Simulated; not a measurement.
# NiRh3: one candidate structure, part 2 of 2

Aim: relax NiRh3 from this start, Li3N type (P6/mmm, No. 191), and see where it ends.

DFT PBE, scalar-relativistic, plane waves, PAW. Earlier steps stand in the parts before.

## 4. The relaxation

The input, input.yaml:

```yaml
crystal:
  lattice:
    - [4.3325885403, 0.0, 0.0]
    - [-2.1662942701, 3.75213174, 0.0]
    - [0.0, 0.0, 4.5031380521]
  atoms:
    - { symbol: Ni, position: [0.0, 0.0, 0.0], spin: 0.87 }
    - { symbol: Rh, position: [0.0, 0.0, 0.5], spin: 1.02 }
    - { symbol: Rh, position: [0.3333333333, 0.6666666667, 0.0], spin: 1.02 }
    - { symbol: Rh, position: [0.6666666667, 0.3333333333, 0.0], spin: 1.02 }
basis:
  ecutwfc: 420
kpoints:
  mp_grid: { grid: [12, 12, 10] }
hamiltonian:
  xc: pbe
scf:
  occupations: { method: gaussian, width: 0.1 }
output:
  forces: true
  stress: true
  eigenvalues: true
  populations: true
magnetization:
  spin_polarized: true
relax:
  adjacent_minimum: "off"
  f_tol: 0.01
  max_steps: 80
  cell: { stress_tol: 0.05 }
```

Started as:

```bash
$ dft run input.yaml --threads 1 --pin off --max-ram 2560MiB --backend cpu --events-out ev --progress --plain --runs-dir out
```

The program printed, cut to the lines that bear on the results:

```text
Warning: RAYON_NUM_THREADS=1 ignored (pool sized by the plan → 1); use --threads N
[...]
Pseudopotentials: kind: paw
Pseudopotential: Ni, paw, valence charge 18, recommended cutoff 420 eV (normal), Ni.paw
Pseudopotential: Rh, paw, valence charge 17, recommended cutoff 420 eV (normal), Rh.paw
Functional definition: PBE
[...]
Crystal: 4 atoms, lattice volume = 73.205 Å³
Basis set: ecut = 420 eV, 1461 PW (Γ), exchange–correlation on 60×60×64 points (8 copies of the dense FFT grid, shifted against one another)
Bands: 44, of which v1, the nominal top of the filled ones, is band 35 counted from 1 (34 counted from 0)
Symmetry: 24 space group operations
Space group: P6/mmm (ITA 191), of the structure as read, at distance tolerance 4.2e-5 Å
Magnetic group: BNS 191.233 (UNI 1463), of the structure as read, at distance tolerance 4.2e-5 Å
k-points: 114 of 1440
[...]
Starting moments: Σ|m| = 3.93 μB on 4 of 4 sites
[...]
  P = ⅓ Tr σ = -0.0013 GPa (-0.013 kbar)
--- Band table (eV; the first three rows and the last of 228) ---
[...]
--- Relaxed structure (3 steps of the walk, 3 accepted, 1 SCFs on fresh bases) ---
  F+E_penalty+E_count = -25043.92268468 eV   max|allowed force component| = 1.850e-17 eV/Å   (the final SCF, on the basis selected at the relaxed cell)
  cell:  # Å, volume = 73.0090 Å³
    - [4.331662327406404, -2.8861454397994543e-11, 0.0]
    - [-2.1658311636782073, 3.751329616164403, 0.0]
    - [0.0, 0.0, 4.493000139448428]
  atoms:
    - { symbol: Ni, position: [-1.1865191703237741e-35, -1.1228208509917038e-35, 0.0] }
    - { symbol: Rh, position: [1.671052609320087e-35, 1.4436268084190244e-35, 0.5] }
    - { symbol: Rh, position: [0.33333333333333337, 0.6666666666666667, 0.0] }
    - { symbol: Rh, position: [0.6666666666666667, 0.3333333333333333, 0.0] }
--- Löwdin populations: 4 sites ---
  site symbol       q [e]    m [muB]
     0     Ni     17.6936     0.6401
     1     Rh     16.9237     1.1456
     2     Rh     16.9959     0.8802
     3     Rh     16.9959     0.8802
  spilling = 0.005665 (of n_electrons = 69.000000)
```

It took 1.7 min on 1 thread of Intel Xeon 6975P-C (Granite Rapids), shared host; peak memory 0.79 GiB.

Step by step:

```
step  E - E(step 1) (eV/cell)  largest force component (eV/Å)  pressure (GPa)  volume (Å³)
   1                   0.0000                          0.0000           -0.28        73.21
   2                  -0.0004                          0.0000           -0.04        73.04
   3                  -0.0004                          0.0000            0.00        73.01
   4                  -0.0003                          0.0000            0.00        73.01
```

Step 1 is the start. Step 4 repeats the geometry before it on a plane-wave basis chosen anew for that cell, so its energy need not be comparable with the rows above.

|  | before | after | change |
| --- | --- | --- | --- |
| a (Å) | 4.333 | 4.332 | 0.0 % |
| b (Å) | 4.333 | 4.332 | 0.0 % |
| c (Å) | 4.503 | 4.493 | -0.2 % |
| volume (Å³/atom) | 18.30 | 18.25 | -0.3 % |
| shortest distance (Å) | 2.252 | 2.247 | -0.2 % |
| space group (0.01 Å) | P6/mmm | P6/mmm | same |

The run keeps the 24 symmetry operations of the start, so it could not have lowered the symmetry.

By site:

```
atom  moment in the atom's sphere (μB)  Löwdin electrons
 Ni1                              0.66             17.69
 Rh2                              0.99             16.92
 Rh3                              0.81             17.00
 Rh4                              0.81             17.00
```

The Löwdin counts miss 0.39 of the 69 electrons, which the atomic orbitals do not span, so they are no charges.

## 5. Changing settings: mp_grid.grid [8, 8, 7]

Edit input.yaml of step 4 so:

```diff
@@ -13,3 +13,3 @@
 kpoints:
-  mp_grid: { grid: [12, 12, 10] }
+  mp_grid: { grid: [8, 8, 7] }
 hamiltonian:
@@ -20,5 +20,4 @@
   forces: true
+  eigenvalues: true
   stress: true
-  eigenvalues: true
-  populations: true
 magnetization:
```

Started as:

```bash
$ dft run input.yaml --threads 1 --pin off --max-ram 2560MiB --backend cpu --events-out ev --progress --plain --runs-dir out
```

The program printed:

```text
Warning: RAYON_NUM_THREADS=1 ignored (pool sized by the plan → 1); use --threads N
The last accepted step is kept in <dir> (removed where the run ends without a failure and the disk answers)
[... 9 set-up lines as earlier in the session ...]
Crystal: 4 atoms, lattice volume = 73.205 Å³
Basis set: ecut = 420 eV, 1461 PW (Γ), exchange–correlation on 60×60×64 points (8 copies of the dense FFT grid, shifted against one another)
Bands: 44, of which v1, the nominal top of the filled ones, is band 35 counted from 1 (34 counted from 0)
[... 2 set-up lines as earlier in the session ...]
Magnetic group: BNS 191.233 (UNI 1463), of the structure as read, at distance tolerance 4.2e-5 Å
k-points: 40 of 448
[... 6 set-up lines as earlier in the session ...]
Starting moments: Σ|m| = 3.93 μB on 4 of 4 sites
[... 2 set-up lines as earlier in the session ...]
SCF iter   1: F=—  HF=-25043.797989 eV  |F-HF|=—  |Δ(HF+E_count)|=         —  Δρ=4.22e-2 (↑4.02e-2 ↓4.22e-2)  dr2=4.80e0  dr2_m=1.51e-1  M=3.520 μB ∫|m|=3.550 μB  β_m=0.30  ethr=3.10e-3  ⟨swp⟩=5.8  Hψ=12716  notcnv=0  defer=17
Mixer restart at iter 1: flushing history
preconditioner: auto → Kerker (q_TF=auto, 2.702 Å⁻¹)  [metal: Δε(μ)=0.015 eV  Ē_g=6.986 eV  σ=0.100 eV  W_gap=0.09  n_scr=20 (ndim 8)  ℏωp=26.4 eV  f_vac=0.050  D(μ)=4.70/eV (n_scr^D=58)]
spin=Collinear: Kerker preconditioning applied to the charge; magnetization (m = ρ↑ − ρ↓) channel mixes plain (no charge-response kernel on spin).
SCF iter   2: F=—  HF=-25043.430748 eV  |F-HF|=—  |Δ(HF+E_count)|=   3.67e-1  Δρ=3.00e-2 (↑2.61e-2 ↓3.00e-2)  dr2=2.41e0  dr2_m=8.43e-2  M=3.503 μB ∫|m|=3.554 μB  β_m=0.57  ethr=3.10e-3  ⟨swp⟩=2.0  Hψ=4706  notcnv=0  defer=231
SCF iter   3: F=—  HF=-25043.999267 eV  |F-HF|=—  |Δ(HF+E_count)|=   5.69e-1  Δρ=1.26e-2 (↑1.26e-2 ↓9.27e-3)  dr2=2.19e-1  dr2_m=1.46e-2  M=3.439 μB ∫|m|=3.560 μB  β_m=0.64  ethr=3.10e-3  ⟨swp⟩=3.0  Hψ=5799  notcnv=0  defer=231
SCF iter   4: F=—  HF=-25044.002035 eV  |F-HF|=—  |Δ(HF+E_count)|=         —  Δρ=2.58e-2 (↑8.22e-3 ↓2.58e-2)  dr2=8.13e-1  dr2_m=6.37e-2  M=3.455 μB ∫|m|=3.591 μB  β_m=0.64  ethr=3.17e-4  ⟨swp⟩=2.1  Hψ=7467  notcnv=0  defer=226
Mixer restart at iter 4: flushing history
SCF iter   5: F=—  HF=-25044.073348 eV  |F-HF|=—  |Δ(HF+E_count)|=   7.13e-2  Δρ=2.93e-2 (↑2.01e-2 ↓2.93e-2)  dr2=9.55e-1  dr2_m=1.90e-2  M=3.382 μB ∫|m|=3.527 μB  β_m=0.37  ethr=3.17e-4  ⟨swp⟩=3.0  Hψ=7262  notcnv=0  defer=226
SCF iter   6: F=—  HF=-25043.925446 eV  |F-HF|=—  |Δ(HF+E_count)|=   1.48e-1  Δρ=5.78e-3 (↑5.78e-3 ↓5.31e-3)  dr2=5.38e-2  dr2_m=1.08e-3  M=3.402 μB ∫|m|=3.548 μB  β_m=0.73  ethr=3.17e-4  ⟨swp⟩=2.0  Hψ=7454  notcnv=0  defer=228
SCF iter   7: F=—  HF=-25043.915661 eV  |F-HF|=—  |Δ(HF+E_count)|=   9.79e-3  Δρ=5.19e-3 (↑1.53e-3 ↓5.19e-3)  dr2=2.13e-2  dr2_m=2.87e-3  M=3.376 μB ∫|m|=3.529 μB  β_m=0.87  ethr=7.79e-5  ⟨swp⟩=2.0  Hψ=6392  notcnv=0  defer=228
SCF iter   8: F=—  HF=-25043.917320 eV  |F-HF|=—  |Δ(HF+E_count)|=   1.66e-3  Δρ=8.04e-4 (↑3.15e-4 ↓8.04e-4)  dr2=9.08e-4  dr2_m=1.07e-4  M=3.373 μB ∫|m|=3.524 μB  β_m=0.84  ethr=3.09e-5  ⟨swp⟩=2.0  Hψ=5283  notcnv=0  defer=228
SCF iter   9: F=—  HF=-25043.917453 eV  |F-HF|=—  |Δ(HF+E_count)|=   1.33e-4  Δρ=1.03e-3 (↑3.79e-4 ↓1.03e-3)  dr2=1.13e-3  dr2_m=8.03e-5  M=3.369 μB ∫|m|=3.521 μB  β_m=0.84  ethr=1.32e-6  ⟨swp⟩=2.1  Hψ=5985  notcnv=0  defer=228
SCF iter  10: F=—  HF=-25043.917480 eV  |F-HF|=—  |Δ(HF+E_count)|=   2.68e-5  Δρ=1.12e-4 (↑6.15e-5 ↓1.12e-4)  dr2=1.62e-5  dr2_m=2.29e-6  M=3.366 μB ∫|m|=3.518 μB  β_m=0.88  ethr=1.32e-6  ⟨swp⟩=2.0  Hψ=4814  notcnv=0  defer=228
SCF iter  11: F=—  HF=-25043.917510 eV  |F-HF|=—  |Δ(HF+E_count)|=   2.97e-5  Δρ=5.66e-5 (↑3.14e-5 ↓5.66e-5)  dr2=4.30e-6  dr2_m=2.50e-7  M=3.366 μB ∫|m|=3.518 μB  β_m=0.94  ethr=2.35e-8  ⟨swp⟩=2.0  Hψ=4870  notcnv=0  defer=228
SCF iter  12: F=—  HF=-25043.917512 eV  |F-HF|=—  |Δ(HF+E_count)|=   2.04e-6  Δρ=1.73e-5 (↑1.41e-5 ↓1.73e-5)  dr2=3.13e-7  dr2_m=6.28e-8  M=3.366 μB ∫|m|=3.518 μB  β_m=0.93  ethr=6.23e-9  ⟨swp⟩=2.0  Hψ=5141  notcnv=0  defer=228
SCF iter  13: F=—  HF=-25043.917512 eV  |F-HF|=—  |Δ(HF+E_count)|=   1.71e-7  Δρ=8.62e-6 (↑4.46e-6 ↓8.62e-6)  dr2=7.49e-8  dr2_m=8.29e-9  M=3.366 μB ∫|m|=3.518 μB  β_m=0.97  ethr=4.53e-10  ⟨swp⟩=2.0  Hψ=5427  notcnv=0  defer=228
SCF iter  14: F=—  HF=-25043.917512 eV  |F-HF|=—  |Δ(HF+E_count)|=   3.19e-8  Δρ=3.77e-6 (↑1.86e-6 ↓3.77e-6)  dr2=2.22e-8  dr2_m=1.40e-9  M=3.366 μB ∫|m|=3.518 μB  β_m=0.98  ethr=1.09e-10  ⟨swp⟩=2.1  Hψ=4477  notcnv=0  defer=228
SCF iter  15: F=-25043.917512 eV  HF=-25043.917512 eV  |F-HF|=3.41e-8  |Δ(HF+E_count)|=   2.87e-9  Δρ=4.59e-6 (↑1.68e-6 ↓4.59e-6)  dr2=3.72e-8  dr2_m=1.95e-9  M=3.366 μB ∫|m|=3.518 μB  ethr=3.22e-11  ⟨swp⟩=8.1  Hψ=12973  notcnv=0
SCF 1 converged in 15 iterations: F = -25043.917512 eV  dr2 = 3.72e-8
relax step   1: F+E_penalty+E_count = -25043.91751207 eV  Δ(F+E_penalty+E_count) = +0.000e0 eV  max|allowed force component| = 2.082e-17 eV/Å  Δτ_max = 0.0000 Å  P = -0.409 GPa  Ω = 73.205 Å³  (15 SCF iters, dr2 threshold 1.00e-7 eV, accepted)
[... 16 lines left out ...]
relax step   2: F+E_penalty+E_count = -25043.91813980 eV  Δ(F+E_penalty+E_count) = -6.277e-4 eV  max|allowed force component| = 2.082e-17 eV/Å  Δτ_max = 0.0000 Å  P = -0.044 GPa  Ω = 72.974 Å³  energy of the carried Pulay correction = +1.220e-4 eV  (9 SCF iters, dr2 threshold 4.00e-7 eV, accepted)
[... 13 lines left out ...]
relax step   3: F+E_penalty+E_count = -25043.91821372 eV  Δ(F+E_penalty+E_count) = -7.392e-5 eV  max|allowed force component| = 4.510e-17 eV/Å  Δτ_max = 0.0000 Å  P = +0.002 GPa  Ω = 72.931 Å³  energy of the carried Pulay correction = +1.470e-4 eV  (9 SCF iters, dr2 threshold 1.27e-7 eV, accepted)
[... 14 lines left out ...]
relax step   4: F+E_penalty+E_count = -25043.91806256 eV  Δ(F+E_penalty+E_count) = +1.512e-4 eV  max|allowed force component| = 4.973e-17 eV/Å  Δτ_max = 0.0000 Å  P = +0.003 GPa  Ω = 72.931 Å³  stress off target by 4.90e-3 GPa  SCF on the basis re-selected at this cell (its energy is not comparable with the rows above)  (10 SCF iters)
basis re-selected at this cell: Δ(F+E_penalty+E_count) = +1.512e-4 eV, ΔP = +0.001 GPa vs the last step (what re-selecting the basis moved, of the pressure what is left beyond the Pulay correction that the steps carried, after the strain that the cell walked since its last selection, with what the two solves' SCF thresholds leave and, on support functions, any second-order correction that the steps lacked; it is no measure of the basis error at this ecutwfc). This SCF's stress stands 4.90e-3 GPa from its target on what of the cell is left free (relax.cell.stress_tol is 5.00e-2 GPa) and its largest allowed force component is 4.97e-17 eV/Å (relax.f_tol is 1.00e-2 eV/Å): within both
SCF converged after 10 iterations
Magnetization: 3.3539 μB (36.1769 up, 32.8231 down)
Absolute magnetization: 3.5058 μB (∫|ρ↑−ρ↓|, with the PAW one-centre terms)
Spin contamination: 0.0251 ħ² per cell (⟨S²⟩ above its minimum at these occupations)
Per-site moments (μB) at R_I (Å): [(0.6179351836966153, 0.9260693281129183), (0.9236805581793421, 0.9260693281129183), (0.8068753556738302, 1.0314055044184156), (0.8068753556738305, 1.0314055044184156)]
Free energy (F): -25043.918063 eV
Harris-Foulkes:  -25043.918063 eV  (|F-HF|=2.18e-11)
Internal energy: -25043.896863 eV  (E = F + TS)
E sigma→0 (E₀):  -25043.907463 eV
Entropy (-TS):   -0.021200 eV (-5.300 meV/atom)
Fermi energy:    13.753837 eV
--- Per-component energies (eV) ---
  E_band       = -1026.663998
  E_kinetic    = 1997.803010
  E_local      = -11733.615723  (includes V_loc(G=0)·N_el)
  E_nonlocal   = 1706.493787
  E_hartree    = 4640.152914
  E_xc         = -744.763455
  E_vxc        = -937.026845  (∫ρ·V_xc dr)
  E_paw        = -12392.305214  (= ΣΔE_a)
  E_vpaw       = -1340.627031  (= ΣTr[D̂ρ^β])
  E_aug_tail   = 0.003312  (compensation charges beyond the density's cutoff)
  E_ewald      = -8517.665494
  E_smearing   = -0.021200  (= −TS)
  E_closure    = 0.000000  (closes the sum)
  Σ components = -25043.918063   (vs F -25043.918063, Δ=0.00e0)
--- Forces (eV/Å), atoms counted from 1 ---
  atom   1  Ni    -0.00000000    -0.00000000     0.00000000
  atom   2  Rh     0.00000000    -0.00000000     0.00000000
  atom   3  Rh    -0.00000000    -0.00000000     0.00000000
  atom   4  Rh     0.00000000     0.00000000     0.00000000
  max |Σ_I F_I| component: 4.63e-18 eV/Å
--- Stress (GPa, compression-positive) ---
        0.002547       0.000000       0.000000
        0.000000       0.002547       0.000000
        0.000000       0.000000       0.004898
  P = ⅓ Tr σ = 0.0033 GPa (0.033 kbar)
--- Band table (eV; the first three rows and the last of 80) ---
  k-point 0 ↑: bands = ["-90.1515", "-64.9365", "-64.7987", "-64.4544", "-50.7842", "-50.4238", "-50.4238", "-33.1320", "-33.1320", "-32.8669", "-32.6404", "-32.6169", "-32.6169", "-32.5205", "-32.1412", "-32.1412", "6.9144", "9.0650", "9.7042", "9.7042", "10.2430", "10.5341", "10.5341", "10.9044", "10.9044", "10.9862", "10.9862", "11.2385", "11.2385", "12.5833", "12.5833", "12.8728", "13.2643", "13.2643", "13.3513", "13.3513", "14.0464", "15.4457", "20.5026", "21.0536", "21.0536", "22.3326", "22.3326", "22.7413"]
[... 3 lines left out ...]
--- Relaxed structure (3 steps of the walk, 3 accepted, 1 SCFs on fresh bases) ---
  F+E_penalty+E_count = -25043.91806256 eV   max|allowed force component| = 4.973e-17 eV/Å   (the final SCF, on the basis selected at the relaxed cell)
  cell:  # Å, volume = 72.9310 Å³
    - [4.330779968142794, -2.8855575263639906e-11, 0.0]
    - [-2.1653899840464077, 3.7505654706268494, 0.0]
    - [0.0, 0.0, 4.490033106002029]
  atoms:
    - { symbol: Ni, position: [9.081787591358739e-36, -2.6733829784600688e-36, 0.0] }
    - { symbol: Rh, position: [-1.6014582752479127e-36, 3.7427361699295955e-36, 0.4999999999999999] }
    - { symbol: Rh, position: [0.3333333333333333, 0.6666666666666667, 0.0] }
    - { symbol: Rh, position: [0.6666666666666667, 0.33333333333333326, 0.0] }
```

Wall time 37 s (1 thread of Intel Xeon 6975P-C (Granite Rapids), shared host); peak memory 0.53 GiB.

```
    run     ending  energy change  pressure (GPa)  gap (eV)  abs. moment (μB)  force (eV/Å)  cycles     time
 step 4  converged              0             0.0      0.00              3.63          0.00       -  1.7 min
variant  converged  +1.2 meV/atom             0.0      0.00              3.51          0.00       -     37 s
```

Changing the k-point mesh moves the energy by +1.2 meV/atom, and the absolute moment goes from 3.63 to 3.51 μB and the final volume goes from 73.01 to 72.93 Å³. Sampling errors of the energy have no fixed sign. Cost: 37 s against 1.7 min.

## 6. Results

The summary covers parts 1 to 2. Changes of volume or cell count from the first structure of part 1.

Formation energies count from the elements, computed with the same settings in runs not shown here.

| quantity | value |
| --- | --- |
| cell | a = 4.332 Å, b = 4.332 Å, c = 4.493 Å, α = 90.00°, β = 90.00°, γ = 120.00° |
| space group | P6/mmm (No. 191) |
| volume | 18.25 Å³/atom |
| gap on the mesh | none (metal) |
| formation energy from the elements | +1.119 eV/atom |
| largest moment | 0.99 μB |

The space group stayed P6/mmm, and from the first guess the volume went from 12.62 to 18.25 Å³/atom. The formation energy of +1.12 eV/atom is positive, so the elements lie lower than this structure; another structure of the compound can lie lower.
